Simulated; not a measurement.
# LaRe (CsCl type): from the first guess to the electronic structure, part 2 of 2

What volume does LaRe (CsCl type) take, and is it a metal or an insulator at this level? The pressure is brought towards zero step by step, and the electronic structure follows. The cell was built by placing the elements on the sites of a structure type; the runs don't test whether it is the stable form.

DFT r²SCAN, scalar-relativistic, plane waves, PAW (the target; the first runs use scalar-relativistic PBE). The steps go on from the part before.

### Step 9. A single point with the electronic structure

File input.yaml:

```yaml
crystal:
  lattice:
    - [3.5733472286, 0.0, 0.0]
    - [0.0, 3.5733472286, 0.0]
    - [0.0, 0.0, 3.5733472286]
  atoms:
    - { symbol: La, position: [0.0, 0.0, 0.0] }
    - { symbol: Re, position: [0.5, 0.5, 0.5] }
basis:
  ecutwfc: 500
  ecutrho_ratio: 4
kpoints:
  mp_grid: { grid: [10, 10, 10] }
  band_path:
    path:
      - [[0.0, 0.0, 0.0], [0.0, 0.5, 0.0], [0.5, 0.5, 0.0], [0.0, 0.0, 0.0], [0.5, 0.5, 0.5], [0.0, 0.5, 0.0]]
      - [[0.5, 0.5, 0.5], [0.5, 0.5, 0.0]]
    npoints: 14
hamiltonian:
  xc: r2scan
scf:
  occupations: { method: gaussian, width: 0.05 }
  n_extra_bands: 14
output:
  forces: true
  stress: true
  eigenvalues: true
  populations: true
  hubbard: { sites: [{ species: La, l: f }] }
  dos: { projected: true, de: 0.02, nscf_kmesh: { grid: [15, 15, 15] } }
  bader: true
  write_density: true
  write_potential: true
  elf: true
  volumetric_format: npy
```

The run is started by

```console
$ dft run input.yaml --threads 2 --pin off --max-ram 2662MiB --backend cpu --events-out ev --progress --plain --runs-dir out
```

Log:

```text
Warning: RAYON_NUM_THREADS=2 ignored (pool sized by the plan → 2); use --threads N
La: projections on atomic orbitals take those of the free atom [Kr 4d10] 4f0 5s2 5p6 5d1 6s2, of charge +0.00 (hamiltonian.pseudopotentials.projection_atoms); the dataset's partial waves leave at most 1.9e-5 of an orbital's norm unspanned inside its sphere
scf.n_extra_bands = 14 over 13 filled bands (N_el = 26.0): the run solves 27 bands
Engine: dft, aarch64-unknown-linux-gnu
Pseudopotentials: kind: paw
Pseudopotential: La, paw, valence charge 11, recommended cutoff 500 eV (meta_gga), La.paw
Pseudopotential: Re, paw, valence charge 15, recommended cutoff 500 eV (meta_gga), Re.paw
Functional definition: r2SCAN
  parameter k0 = 0.174
  parameter k1 = 0.065
  parameter a1 = 4.9479
  exchange = r2scan_x(k0 = k0, k1 = k1, a1 = a1)
  correlation = r2scan_c
Crystal: 2 atoms, lattice volume = 45.627 Å³
Basis set: ecut = 500 eV, 1189 PW (Γ), exchange–correlation on 108×108×108 points (64 copies of the dense FFT grid, shifted against one another)
Bands: 27, of which v1, the nominal top of the filled ones, is band 13 counted from 1 (12 counted from 0)
Symmetry: 48 space group operations
Space group: Pm-3m (ITA 221), of the structure as read, at distance tolerance 3.6e-5 Å
k-points: 56 of 1000
Non-local potential: La, projectors of the file, l = 0: 3, l = 1: 2, l = 2: 2, l = 3: 3
Non-local potential: Re, projectors of the file, l = 0: 3, l = 1: 2, l = 2: 2, l = 3: 1
PAW form: soft (Blöchl's): semilocal exchange-correlation on the pseudo side does not see the compensation charge
PAW frozen core: La, regenerated for the run's functional (the file was generated under x = pbe(κ = 0.804, μ = 0.2195149727645171), c = pbe(β = 0.06672455060314922))
PAW frozen core: Re, regenerated for the run's functional (the file was generated under x = pbe(κ = 0.804, μ = 0.2195149727645171), c = pbe(β = 0.06672455060314922))
PAW one-centre angular grid: La, 974 points (default); XC on 160 Gauss nodes
PAW one-centre angular grid: Re, 590 points (default); XC on 160 Gauss nodes
Initial density: superposition of atomic densities (neutral atoms: chi_scale 0, normalization atom), corrected by the library's trained network
Initial wavefunctions: pseudopotential atomic-orbital guess
Functional: x = r2scan, c = r2scan; τ floored in thin density (d = 2e-4 eV/Å³)
SCF iter   1: F=—  HF=-17143.665486 eV  |F-HF|=—  |Δ(HF+E_count)|=         —  Δρ=2.21e-2  dr2=3.85e-1  dr2_τ=7.18e-2  ethr=1.77e-3  ⟨swp⟩=4.3  Hψ=5760  notcnv=0  defer=89
preconditioner: auto → none  [metal: Δε(μ)=0.020 eV  Ē_g=11.745 eV  σ=0.050 eV  W_gap=0.22  n_scr=6 (ndim 8)  ℏωp=22.0 eV  f_vac=0.000  D(μ)=3.95/eV (n_scr^D=56)  sad-step TF]
SCF iter   2: F=—  HF=-17143.707256 eV  |F-HF|=—  |Δ(HF+E_count)|=   4.18e-2  Δρ=7.40e-3  dr2=1.82e-2  dr2_τ=1.46e-2  ethr=1.48e-3  ⟨swp⟩=2.0  Hψ=2295  notcnv=0  defer=440
SCF iter   3: F=—  HF=-17143.710440 eV  |F-HF|=—  |Δ(HF+E_count)|=   3.18e-3  Δρ=2.96e-3  dr2=2.19e-3  dr2_τ=4.19e-4  ethr=7.01e-5  ⟨swp⟩=2.2  Hψ=1932  notcnv=0  defer=440
SCF iter   4: F=—  HF=-17143.711306 eV  |F-HF|=—  |Δ(HF+E_count)|=   8.66e-4  Δρ=8.52e-4  dr2=1.96e-4  dr2_τ=3.74e-5  ethr=8.41e-6  ⟨swp⟩=2.0  Hψ=1607  notcnv=0  defer=440
SCF iter   5: F=—  HF=-17143.711385 eV  |F-HF|=—  |Δ(HF+E_count)|=   7.88e-5  Δρ=1.31e-4  dr2=8.49e-6  dr2_τ=9.18e-7  ethr=7.53e-7  ⟨swp⟩=2.7  Hψ=1700  notcnv=0  defer=440
SCF iter   6: F=—  HF=-17143.711387 eV  |F-HF|=—  |Δ(HF+E_count)|=   1.69e-6  Δρ=1.43e-5  dr2=6.70e-8  dr2_τ=4.33e-9  ethr=3.85e-10  ⟨swp⟩=12.5  Hψ=10906  notcnv=0
SCF iter   7: F=-17143.711387 eV  HF=-17143.711387 eV  |F-HF|=3.64e-10  |Δ(HF+E_count)|=   3.67e-8  Δρ=3.68e-6  dr2=4.92e-9  dr2_τ=3.02e-10  ethr=2.58e-10  ⟨swp⟩=6.8  Hψ=7498  notcnv=0
SCF 1 converged in 7 iterations: F = -17143.711387 eV  dr2 = 4.92e-9
NSCF: frozen V_eff on 86 k-points
NSCF: frozen V_eff on 120 k-points
SCF converged after 7 iterations
Free energy (F): -17143.711387 eV
Harris-Foulkes:  -17143.711387 eV  (|F-HF|=3.64e-10)
Internal energy: -17143.706666 eV  (E = F + TS)
E sigma→0 (E₀):  -17143.709026 eV
Entropy (-TS):   -0.004721 eV (-2.361 meV/atom)
Fermi energy:    16.075708 eV
--- Per-component energies (eV) ---
  E_band       = -170.019329
  E_kinetic    = 734.842643
  E_local      = -1366.979358  (includes V_loc(G=0)·N_el)
  E_nonlocal   = 150.320951
  E_hartree    = 495.701602
  E_xc         = -517.255845
  E_vxc        = -499.396265  (∫ρ·V_xc dr)
  E_paw        = -14128.716114  (= ΣΔE_a)
  E_vpaw       = -206.505076  (= ΣTr[D̂ρ^β])
  E_aug_tail   = -0.000036  (compensation charges beyond the density's cutoff)
  E_vtau       = 26.292303  (kinetic-family band-sum trace: ∫τ·v_τ [+ j·A + Jᵃ·Aᵃ] dr)
  E_ewald      = -2511.218150
  E_core_change = -0.402358  (= ΣΔE_core)
  E_smearing   = -0.004721  (= −TS)
  E_closure    = -0.000000  (closes the sum)
  Σ components = -17143.711387   (vs F -17143.711387, Δ=0.00e0)
--- Forces (eV/Å), atoms counted from 1 ---
  atom   1  La    -0.00000000     0.00000000     0.00000000
  atom   2  Re     0.00000000     0.00000000     0.00000000
  max |Σ_I F_I| component: 1.05e-29 eV/Å
--- Stress (GPa, compression-positive) ---
        0.002928       0.000000       0.000000
       -0.000000       0.002928      -0.000000
        0.000000      -0.000000       0.002928
  P = ⅓ Tr σ = 0.0029 GPa (0.029 kbar)
--- Band table (eV; the first three rows and the last of 56) ---
  k-point 0: bands = ["-64.6393", "-25.9497", "-25.9497", "-25.9497", "-16.2960", "0.8157", "0.8157", "0.8157", "10.9386", "12.8620", "12.8620", "15.9706", "15.9706", "15.9706", "19.9798", "19.9798", "19.9798", "20.0651", "20.0651", "20.0651", "20.1955", "20.1955", "20.4077", "24.3027", "24.3027", "24.3027", "26.3040"]
  k-point 1: bands = ["-64.6392", "-25.9548", "-25.9493", "-25.9493", "-16.2805", "0.6529", "0.8208", "0.8208", "11.1936", "12.9442", "13.0787", "15.9488", "15.9488", "15.9963", "19.5368", "19.9398", "20.0153", "20.0153", "20.0583", "20.0583", "20.3465", "20.4102", "20.4399", "23.3511", "23.3511", "24.1496", "25.7521"]
  k-point 2: bands = ["-64.6390", "-25.9679", "-25.9481", "-25.9481", "-16.2396", "0.2553", "0.8341", "0.8341", "11.8764", "13.1816", "13.6589", "15.9124", "15.9124", "16.0650", "18.7974", "19.7235", "19.8901", "19.8901", "20.1993", "20.1993", "20.5049", "20.5381", "20.5548", "22.0954", "22.0954", "23.7448", "24.8059"]
  k-point 55: bands = ["-64.6362", "-25.9862", "-25.9862", "-25.9862", "-15.9011", "-0.1979", "-0.1979", "-0.1979", "15.0811", "15.0811", "15.0811", "15.9933", "15.9933", "15.9933", "17.6793", "18.0119", "18.0119", "20.1760", "20.1760", "20.1760", "20.5166", "20.5166", "20.5166", "22.5013", "25.2044", "25.2044", "29.6596"]
--- Löwdin populations: 2 sites ---
  site symbol       q [e]
     0     La     11.2038
     1     Re     14.7286
  spilling = 0.002603 (of n_electrons = 26.000000)
--- Bader charges: 2 sites ---
  site symbol  charge [e]  shift [e]
     0     La      1.0754     0.0000
     1     Re     -1.0754     0.0000
  estimated error of the sums over rays = 3.2e-4 e
--- Occupation matrices: 1 shell (Löwdin-built; ε = 2.00e-2, provisional) ---
  La0 f_4F: site group Oh (m-3m)
  La0 f_4F -      Tr n = 0.1318  λ = 0.013 0.013 0.013 0.023 0.023 0.023 0.024  [7× z3 0.14 (T1u 0.43) T1u(0.43)]
  Tr n, λ and their labels are of the run-group-symmetrised matrices; stabiliser: 96 of 96 elements of G0×{1,Θ} (closed), max defect 1.0e-16 at τ = 4.2e-3
```

It took 16 s on 2 threads of Arm Neoverse V2, shared host; peak memory 0.46 GiB.

Result: volume 22.814 Å³/atom, pressure 0.00 GPa, metallic.

Band energies at the corners of the path (eV from the Fermi level), the three nearest on each side:

```csv
point,filled,empty
Γ,-0.10 -0.10 -0.10,3.90 3.90 3.90
X,-0.99 -0.09 -0.09,0.18 0.89 1.71
M,-2.41 -1.61 -1.61,1.72 1.85 2.76
R,-0.08 -0.08 -0.08,1.60 1.94 1.94
```

Bands that cross the Fermi level on the path (counted from 0), with the number of crossings: 11: 2, 12: 9, 13: 10.

Counts of states by energy window, in eV from the Fermi level:

```csv
from,to,total,La 4f,Re 5d,La 5d
-7,-6,0.00,0.00,0.00,0.00
-6,-5,0.00,0.00,0.00,0.00
-5,-4,0.13,0.00,0.01,0.03
-4,-3,0.93,0.01,0.19,0.33
-3,-2,1.75,0.03,0.75,0.56
-2,-1,3.54,0.08,2.18,0.99
-1,0,3.46,0.12,2.60,0.45
0,1,1.77,0.10,1.15,0.24
1,2,0.93,0.09,0.48,0.25
2,3,2.35,0.45,0.74,0.84
3,4,4.94,2.86,0.41,1.38
4,5,10.63,8.89,0.59,0.80
5,6,2.03,0.96,0.20,0.75
```


Density in a lattice plane of the grid's cell (edges 3.57 and 3.57 Å, at 0.000 of the third edge), which holds La.

Ten even steps from ' ' (0.09 e/Å³) to '@' (1.68 e/Å³):
```
%%%%%%@@@@%%++--..              ..--++%%@@@@%%%%
%%@@@@@@@@##++::..              ..::++##@@@@@@@@
@@@@@@@@##++--::..              ..::--++##@@@@@@
%%%%%%##++==::..                  ..::==++##%%%%
****++==--::..                      ..::--==++**
----::::....                          ....::::--
........                                  ......
                                                
                                                
                                                
                                                
                                                
........                                  ......
----::::....                          ....::::--
****++==--::..                      ..::--==++**
%%%%%%##++==::..                  ..::==++##%%%%
@@@@@@@@##++--::..              ..::--++##@@@@@@
%%@@@@@@@@##++::..              ..::++##@@@@@@@@
%%%%%%@@@@%%++--..              ..--++%%@@@@%%%%
##%%%%@@@@%%**--..              ..--**%%@@@@%%%%
```
Columns run along the first of these edges and rows up along the second, over one cell in 24 and 20 even steps from the bottom left corner. Atoms in the plane (fractional): La at (0.00, 0.00).

ELF in the same plane.

Ten even steps from ' ' (0.02) to '@' (0.82):
```
    ::**@@@@@@##==::          ::==##@@@@@@**::  
--==**%%@@@@@@##--..          ..--##@@@@@@%%**==
####%%@@@@@@%%++::..............::++%%@@@@@@%%##
@@@@@@@@@@%%**==::......::......::==**%%@@@@@@@@
@@@@@@%%##++==::..::::------::::..::==++##%%@@@@
####**++==--::::::::--======--::::::::--==++**##
------::::....::----====++====----::....::::----
............::--====++++++++++====--::..........
        ..::----==++++++++++++++==----::..      
        ..::--==++++++++**++++++++==--::..      
        ..::----==++++++++++++++==----::..      
............::--====++++++++++====--::..........
------::::....::----====++====----::....::::----
####**++==--::::::::--======--::::::::--==++**##
@@@@@@%%##++==::..::::------::::..::==++##%%@@@@
@@@@@@@@@@%%**==::......::......::==**%%@@@@@@@@
####%%@@@@@@%%++::..............::++%%@@@@@@%%##
--==**%%@@@@@@##--..          ..--##@@@@@@%%**==
    ::**@@@@@@##==::          ::==##@@@@@@**::  
    ..++%%@@@@%%++::          ::++%%@@@@%%++..  
```
Columns run along the first of these edges and rows up along the second, over one cell in 24 and 20 even steps from the bottom left corner. Atoms in the plane (fractional): La at (0.00, 0.00).

Both are smooth fields of the valence electrons: close to the nuclei they are not physical.

The highest ELF values outside the cores: 0.50 between the atoms, 1.8 Å from Re.

ELF in the plane through atom 1 (La) and two of its nearest Re neighbours, 7.2 Å on a side, that atom in the middle and its first bond to the right.

Values, 10 rows by 13 columns:
```
0.79 0.24 0.32 0.36 0.68 0.37 0.25 0.22 0.60 0.81 0.81 0.48 0.22
0.64 0.53 0.32 0.62 0.50 0.71 0.41 0.21 0.81 0.19 0.29 0.78 0.23
0.64 0.19 0.37 0.17 0.35 0.43 0.35 0.17 0.32 0.75 0.75 0.29 0.30
0.35 0.30 0.28 0.45 0.25 0.26 0.42 0.21 0.06 0.21 0.32 0.34 0.24
0.67 0.69 0.48 0.33 0.34 0.79 0.39 0.80 0.33 0.33 0.55 0.69 0.62
0.62 0.69 0.55 0.33 0.33 0.80 0.39 0.79 0.34 0.33 0.48 0.69 0.67
0.24 0.34 0.32 0.21 0.06 0.21 0.42 0.26 0.25 0.45 0.28 0.30 0.35
0.30 0.29 0.75 0.75 0.32 0.17 0.35 0.43 0.35 0.17 0.37 0.19 0.64
0.23 0.78 0.29 0.19 0.81 0.21 0.41 0.71 0.50 0.62 0.32 0.53 0.64
0.22 0.48 0.81 0.81 0.60 0.22 0.25 0.37 0.68 0.36 0.32 0.24 0.79
```
Atoms in the plane (Å from the middle): Re (-1.0, 2.9), La (2.1, 2.9), Re (3.1, 0.0), Re (-3.1, 0.0), La (0.0, 0.0), Re (1.0, -2.9), La (-2.1, -2.9).

### Step 10. Summary of results

What follows sums up all 2 parts. Changes of volume or cell count from the first structure of part 1.

| quantity | value |
| --- | --- |
| space group | Pm-3m (No. 221) |
| conventional cell | a = 3.573 Å, b = 3.573 Å, c = 3.573 Å, α = 90.00°, β = 90.00°, γ = 90.00° |
| volume | 22.814 Å³/atom |
| pressure | 0.00 GPa |
| gap | none (metal) |
| states at the Fermi level | 3.2 per eV per cell |
| Bader charges | La +1.08; Re -1.08 e |
| highest ELF outside the cores | 0.50, about 1.8 Å from Re |

From the first run shown, the volume went from 24.35 to 22.81 Å³/atom (-6.3 %) in 6 runs, where the pressure is zero within 0.01 GPa. r²SCAN puts the volume about 1 % below the PBE estimate, which also had a coarser mesh. There is no gap at this level of theory; the largest share of the states at the Fermi level is Re 5d (77 % of the projected weight). La gives up the most charge, +1.08 e by Bader's partition. Spin–orbit coupling is left out, though the cell holds Re; in elements this heavy it can shift levels and gaps by tenths of an eV.
